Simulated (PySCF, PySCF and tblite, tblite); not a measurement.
# C3H4Br2Cl2O: conformers and averaged spectra, part 4 of 4

PySCF and tblite. Atoms count from 0. Earlier steps stand in the parts before.

### Step 14. Shieldings, conformer 9: PBE0/6-31G*

What the job is given:

```
{"job": {"xc": "PBE0", "basis": "6-31G*", "kind": "nmr", "pop": false}, "charge": 0, "multiplicity": 1}
O     -1.595563    -0.530392     0.988551
C     -0.986074    -0.692903    -0.250948
C      0.098518     0.358437    -0.553025
Br     0.740628     0.011027    -2.362395
C      1.273646     0.352978     0.408942
Cl     2.522630     1.511306    -0.127350
Cl     2.004451    -1.253175     0.555618
Br     0.656942     0.957865     2.183688
H     -2.138571     0.266750     1.005543
H     -1.715489    -0.661741    -1.072221
H     -0.530044    -1.686857    -0.235373
H     -0.329874     1.366020    -0.567056
```

What it wrote:

```text
coarse grid: 57904 points
cycle   1  E = -6258.7015222031  dE = -9.624e-01  |g| = 8.194e-01  |ddm| = 3.650e+00
cycle   2  E = -6258.3484045702  dE =  3.531e-01  |g| = 1.517e+00  |ddm| = 2.164e+00
cycle   3  E = -6258.8519468316  dE = -5.035e-01  |g| = 1.348e-01  |ddm| = 1.514e+00
cycle   4  E = -6258.8544745650  dE = -2.528e-03  |g| = 8.059e-02  |ddm| = 2.044e-01
cycle   5  E = -6258.8559486151  dE = -1.474e-03  |g| = 1.288e-02  |ddm| = 8.849e-02
cycle   6  E = -6258.8559846392  dE = -3.602e-05  |g| = 3.337e-03  |ddm| = 1.801e-02
cycle   7  E = -6258.8559873749  dE = -2.736e-06  |g| = 6.395e-04  |ddm| = 4.575e-03
final grid: 115960 points
cycle   8  E = -6258.8559979948  dE =  2.437e-09  |g| = 8.026e-04  |ddm| = 2.294e-03
cycle   9  E = -6258.8559978627  dE =  1.321e-07  |g| = 1.097e-03  |ddm| = 1.942e-03
cycle  10  E = -6258.8559981456  dE = -2.829e-07  |g| = 9.023e-05  |ddm| = 1.096e-03
cycle  11  E = -6258.8559981471  dE = -1.523e-09  |g| = 1.565e-05  |ddm| = 1.107e-04
cycle  12  E = -6258.8559981472  dE = -4.366e-11  |g| = 6.933e-06  |ddm| = 2.146e-05
converged SCF energy = -6258.8559981472

GIAO shielding tensors (ppm)
atom      isotropic    diamagn.    paramagn.     s11        s22        s33       span
  0 O      276.537     387.518    -110.981    236.784    284.381    308.447     71.663
  1 C      130.459     240.139    -109.680     96.217    124.619    170.539     74.323
  2 C      123.176     246.276    -123.100     91.601    136.607    141.320     49.718
  3 Br    2152.787    3119.104    -966.316   1619.899   1883.002   2955.461   1335.561
  4 C       79.476     246.714    -167.238     67.225     84.147     87.056     19.831
  5 Cl     447.095    1143.936    -696.841    109.806    299.054    932.424    822.618
  6 Cl     567.555    1144.480    -576.926    250.286    493.846    958.531    708.245
  7 Br    1397.510    3119.119   -1721.609    497.580    924.562   2770.389   2272.809
  8 H       32.095      28.383       3.712     25.464     28.790     42.030     16.566
  9 H       28.027      27.844       0.183     20.478     31.274     32.328     11.850
 10 H       27.890      27.204       0.686     24.301     29.334     30.037      5.736
 11 H       27.866      28.594      -0.728     22.690     28.893     32.015      9.324
```

It took 88 s on 1 thread of AMD EPYC, shared host; peak memory 0.88 GiB.

This run: HOMO -7.73 eV, LUMO -1.55 eV; dipole 2.62 D.

### Step 15. Shieldings, conformer 10: PBE0/6-31G*

What the job is given:

```
{"job": {"xc": "PBE0", "basis": "6-31G*", "kind": "nmr", "pop": false}, "charge": 0, "multiplicity": 1}
O     -1.592916    -0.918930     0.634963
C     -1.127692     0.082326    -0.230968
C      0.200894     0.601836     0.319619
Br     0.535961     2.371121    -0.400243
C      1.400246    -0.278440     0.009367
Cl     1.143849    -1.920314     0.632233
Cl     2.865764     0.390926     0.769990
Br     1.694593    -0.370352    -1.929001
H     -2.408541    -1.292203     0.285397
H     -1.836748     0.921878    -0.268716
H     -0.986984    -0.295322    -1.253734
H      0.112774     0.706789     1.405066
```

What it wrote:

```text
coarse grid: 57904 points
cycle   1  E = -6258.7027699193  dE = -9.470e-01  |g| = 8.127e-01  |ddm| = 3.665e+00
cycle   2  E = -6258.3944255685  dE =  3.083e-01  |g| = 1.445e+00  |ddm| = 2.030e+00
cycle   3  E = -6258.8483686412  dE = -4.539e-01  |g| = 1.552e-01  |ddm| = 1.403e+00
cycle   4  E = -6258.8521847897  dE = -3.816e-03  |g| = 7.780e-02  |ddm| = 2.169e-01
cycle   5  E = -6258.8535648860  dE = -1.380e-03  |g| = 1.122e-02  |ddm| = 8.522e-02
cycle   6  E = -6258.8535935498  dE = -2.866e-05  |g| = 2.797e-03  |ddm| = 1.598e-02
cycle   7  E = -6258.8535952726  dE = -1.723e-06  |g| = 3.740e-04  |ddm| = 3.147e-03
final grid: 115960 points
cycle   8  E = -6258.8535966225  dE = -3.181e-08  |g| = 3.455e-04  |ddm| = 1.366e-03
cycle   9  E = -6258.8535966193  dE =  3.183e-09  |g| = 3.630e-04  |ddm| = 7.200e-04
cycle  10  E = -6258.8535966514  dE = -3.208e-08  |g| = 3.533e-05  |ddm| = 3.684e-04
cycle  11  E = -6258.8535966517  dE = -2.829e-10  |g| = 1.248e-05  |ddm| = 4.680e-05
converged SCF energy = -6258.8535966517

GIAO shielding tensors (ppm)
atom      isotropic    diamagn.    paramagn.     s11        s22        s33       span
  0 O      296.972     386.082     -89.110    253.238    258.000    379.677    126.439
  1 C      128.470     241.285    -112.815    102.589    117.765    165.057     62.469
  2 C      124.909     244.384    -119.475    100.412    135.577    138.738     38.326
  3 Br    2104.286    3118.938   -1014.652   1521.457   1867.936   2923.465   1402.008
  4 C       76.196     246.510    -170.314     66.749     74.715     87.125     20.377
  5 Cl     492.501    1144.359    -651.858    196.551    377.085    903.866    707.315
  6 Cl     467.953    1143.726    -675.773    144.600    309.573    949.686    805.086
  7 Br    1604.741    3119.184   -1514.443    737.924   1218.406   2857.894   2119.970
  8 H       32.133      27.623       4.510     22.481     27.538     46.380     23.899
  9 H       27.925      28.030      -0.105     20.445     31.032     32.298     11.853
 10 H       27.809      27.643       0.167     24.370     28.010     31.048      6.677
 11 H       27.658      27.495       0.163     23.506     27.652     31.817      8.310
```

Wall time 72 s (1 thread of AMD EPYC, shared host); peak memory 0.81 GiB.

This run: HOMO -7.92 eV, LUMO -1.39 eV; dipole 2.87 D.

### Step 16. Boltzmann average: properties at PBE0/6-31G*

What the job is given:

```
{"job": {"study": "conf", "smiles": "OC[C@H](Br)C(Cl)(Cl)Br", "search": {"seed": 919, "n_embed": 150, "ff_keep": 22, "window": 3.0, "nmax": 10, "temps": [180, 230, 298.15, 330, 400], "t_ref": 298.15, "order": 0.002}, "level": {"nmr": {"xc": "PBE0", "basis": "6-31G*"}}, "kind": "conf"}, "charge": 0, "multiplicity": 1}
O      2.260747     0.221904    -0.315603
C      0.996269    -0.318768    -0.519900
C     -0.077734     0.434009     0.282828
Br     0.321407     0.213454     2.190515
C     -1.496838    -0.023635     0.022364
Cl    -2.657236     0.882865     1.024473
Cl    -1.695618    -1.759830     0.328125
Br    -1.932927     0.341725    -1.875920
H      2.526909     0.092510     0.605553
H      0.961568    -1.387040    -0.264694
H      0.793697    -0.205002    -1.588762
H      0.000954     1.507122     0.084995
```

What it wrote:

```text
conformer  sym    E(xTB)   E(DFT)   G(298.15 K)  weight  dipole/D
    1     C1      0.000    0.633    0.754   0.1679    0.605
    2     C1      0.209    0.000    0.000   0.5997    0.532
    3     C1      0.165    0.585    0.674   0.1922    0.609
    4     C1      0.921    2.484    2.532   0.0083    0.867
    5     C1      0.958    1.848    1.975   0.0214    2.063
    6     C1      0.954    2.362    2.558   0.0080    2.121
    7     C1      0.893    3.054    3.434   0.0018    2.191
    8     C1      1.455    4.684    4.695   0.0002    2.601
    9     C1      1.356    4.262    4.404   0.0003    2.618
   10     C1      1.638    5.832    5.692   0.0000    2.873

mean shielding (ppm) by class
class atoms           180 K      230 K   298.15 K      330 K      400 K
  0 O  0            304.726    304.705    304.644    304.595    304.442
  1 C  1            130.481    130.521    130.565    130.582    130.614
  2 C  2            115.039    115.103    115.227    115.298    115.472
  3 Br 3           2196.084   2194.469   2193.007   2192.483   2191.485
  4 C  4             79.766     79.711     79.623     79.578     79.477
  5 Cl 5            475.891    480.676     485.14    486.678    489.281
  6 Cl 6            525.065    521.397    517.925    516.731    514.745
  7 Br 7            1475.76   1475.003   1473.635   1472.836   1470.816
  8 H  8             31.345     31.345     31.342      31.34     31.335
  9 H  9             28.318     28.311     28.294     28.284     28.262
 10 H  10             27.67     27.685     27.706     27.716     27.738
 11 H  11            27.424     27.433     27.445     27.451     27.464
```

It took 15 min on 1 thread of AMD EPYC, shared host. This counts the runs that the step sums up.

The search (ETKDG and KDG, MMFF94s, GFN2-xTB) embedded 150 structures, kept 24 distinct ones after the force field and 18 after xTB; 10 were carried on (window 3.0 kcal/mol at the search's own energies). Energies: PBE0/6-31G* with D3(BJ).

The conformers at 298 K:

```csv
no.,group,mirror pair,ΔE xTB,ΔE DFT,ΔG,weight (%),μ (D),H8–O0–C1–C2 (°),O0–C1–C2–Br3 (°),Br3–C2–C4–Br7 (°),"A, B, C (GHz)"
1,C1,no,0.00,0.63,0.75,16.8,0.60,66,-64,-61,"0.82, 0.54, 0.50"
2,C1,no,0.21,0.00,0.00,60.0,0.53,65,-63,176,"0.98, 0.48, 0.40"
3,C1,no,0.17,0.58,0.67,19.2,0.61,65,-65,57,"0.84, 0.58, 0.44"
4,C1,no,0.92,2.48,2.53,0.8,0.87,-72,-154,60,"0.74, 0.65, 0.45"
5,C1,no,0.96,1.85,1.98,2.1,2.06,-63,57,176,"1.04, 0.48, 0.42"
6,C1,no,0.95,2.36,2.56,0.8,2.12,-62,57,60,"0.84, 0.63, 0.45"
7,C1,no,0.89,3.05,3.43,0.2,2.19,-64,63,-57,"0.85, 0.58, 0.54"
8,C1,no,1.46,4.68,4.70,0.0,2.60,69,-168,58,"0.74, 0.66, 0.45"
9,C1,no,1.36,4.26,4.40,0.0,2.62,69,-177,172,"1.02, 0.49, 0.42"
10,C1,no,1.64,5.83,5.69,0.0,2.87,-177,-158,-59,"0.77, 0.59, 0.51"
```

Energies in kcal/mol. ΔG holds xTB vibrations and rotation, symmetry numbers and mirror pairs.

Weights (%) by temperature:

```csv
no.,180 K,230 K,298 K,330 K,400 K
2,76.4,68.3,60.0,56.9,51.2
3,12.6,16.3,19.2,20.0,21.0
1,10.4,13.9,16.8,17.6,18.8
5,0.3,1.0,2.1,2.8,4.1
4,0.1,0.3,0.8,1.2,2.1
6,0.1,0.3,0.8,1.1,1.9
```

Other ways of weighting, at the same temperature:

```csv
scheme,2,3,1,5,4,6,mean μ (D)
DFT free energy,60,19,17,2,1,1,0.61
"DFT energy, symmetry counted",56,21,19,2,1,1,0.62
DFT energy alone,56,21,19,2,1,1,0.62
"xTB energy, symmetry counted",20,21,28,6,6,6,1.02
xTB free energy,23,22,27,5,6,5,0.98
lowest conformer only,100,0,0,0,0,0,0.53
equal weights,10,10,10,10,10,10,1.71
conformers found from three starts alone,0,0,0,100,0,0,2.06
```

Shifts against references run at the same level (¹H TMS 32.41, ¹³C TMS 196.4, ¹⁷O H2O 326.0 ppm of shielding), by class of atoms, at 298 K:

```csv
atoms,environment,no. 2,no. 3,no. 1,average
C4,fully substituted sp3 carbon bonded to Br and 2 Cl,116.5,116.9,117.0,116.8
C2,sp3 CH bonded to Br,81.4,81.7,80.6,81.2
C1,sp3 CH2 bonded to O,66.0,65.0,66.2,65.8
H11,hydrogen on an sp3 CH bonded to Br,5.01,5.00,4.85,4.97
H10,hydrogen on an sp3 CH2 bonded to O,4.77,4.63,4.67,4.71
H9,hydrogen on an sp3 CH2 bonded to O,4.09,4.08,4.11,4.12
H8,hydrogen on an alcohol oxygen,1.07,1.00,1.10,1.07
O0,alcohol oxygen,21.2,22.3,20.4,21.3
Br7,bromine bonded to C,1478 (σ),1384 (σ),1570 (σ),1474 (σ)
Br3,bromine bonded to C,2202 (σ),2175 (σ),2181 (σ),2193 (σ)
Cl5,chlorine bonded to C,461 (σ),538 (σ),511 (σ),485 (σ)
Cl6,chlorine bonded to C,536 (σ),509 (σ),465 (σ),518 (σ)
```

Effective distances for nuclear Overhauser effects, ⟨r⁻⁶⟩^(−1/6) over all pairs of two classes (Å): H9···H10 1.78; H8···H9 2.33; H10···H11 2.52; H8···H10 2.77; H8···H11 2.95; H9···H11 3.03.

### Step 17. What came out

What follows sums up all 4 parts.

```
                         quantity                                                 value
                       conformers  10; the first in weight is no. 2 (C1), 60 % at 298 K
          root-mean-square dipole                                                0.67 D
averaged ¹³C shifts (PBE0/6-31G*)                                 116.8, 81.2, 65.8 ppm
 averaged ¹H shifts (PBE0/6-31G*)                            4.97, 4.71, 4.12, 1.07 ppm
```

Conformer 2 leads with 60 % at 298 K, and its share goes from 76 % at 180 K to 51 % at 400 K. xTB puts no. 1 lowest, DFT no. 2. Among conformers over 5 %, H11 differs by 0.16 ppm, while the average moves by 0.04 ppm from 180 to 400 K. Protons on O, N, S or Se exchange and bind to solvent, so their values hold for the lone molecule only. The search was capped, so conformers may be missing. Spin-orbit coupling is left out, which matters at and beside the heavy atoms.
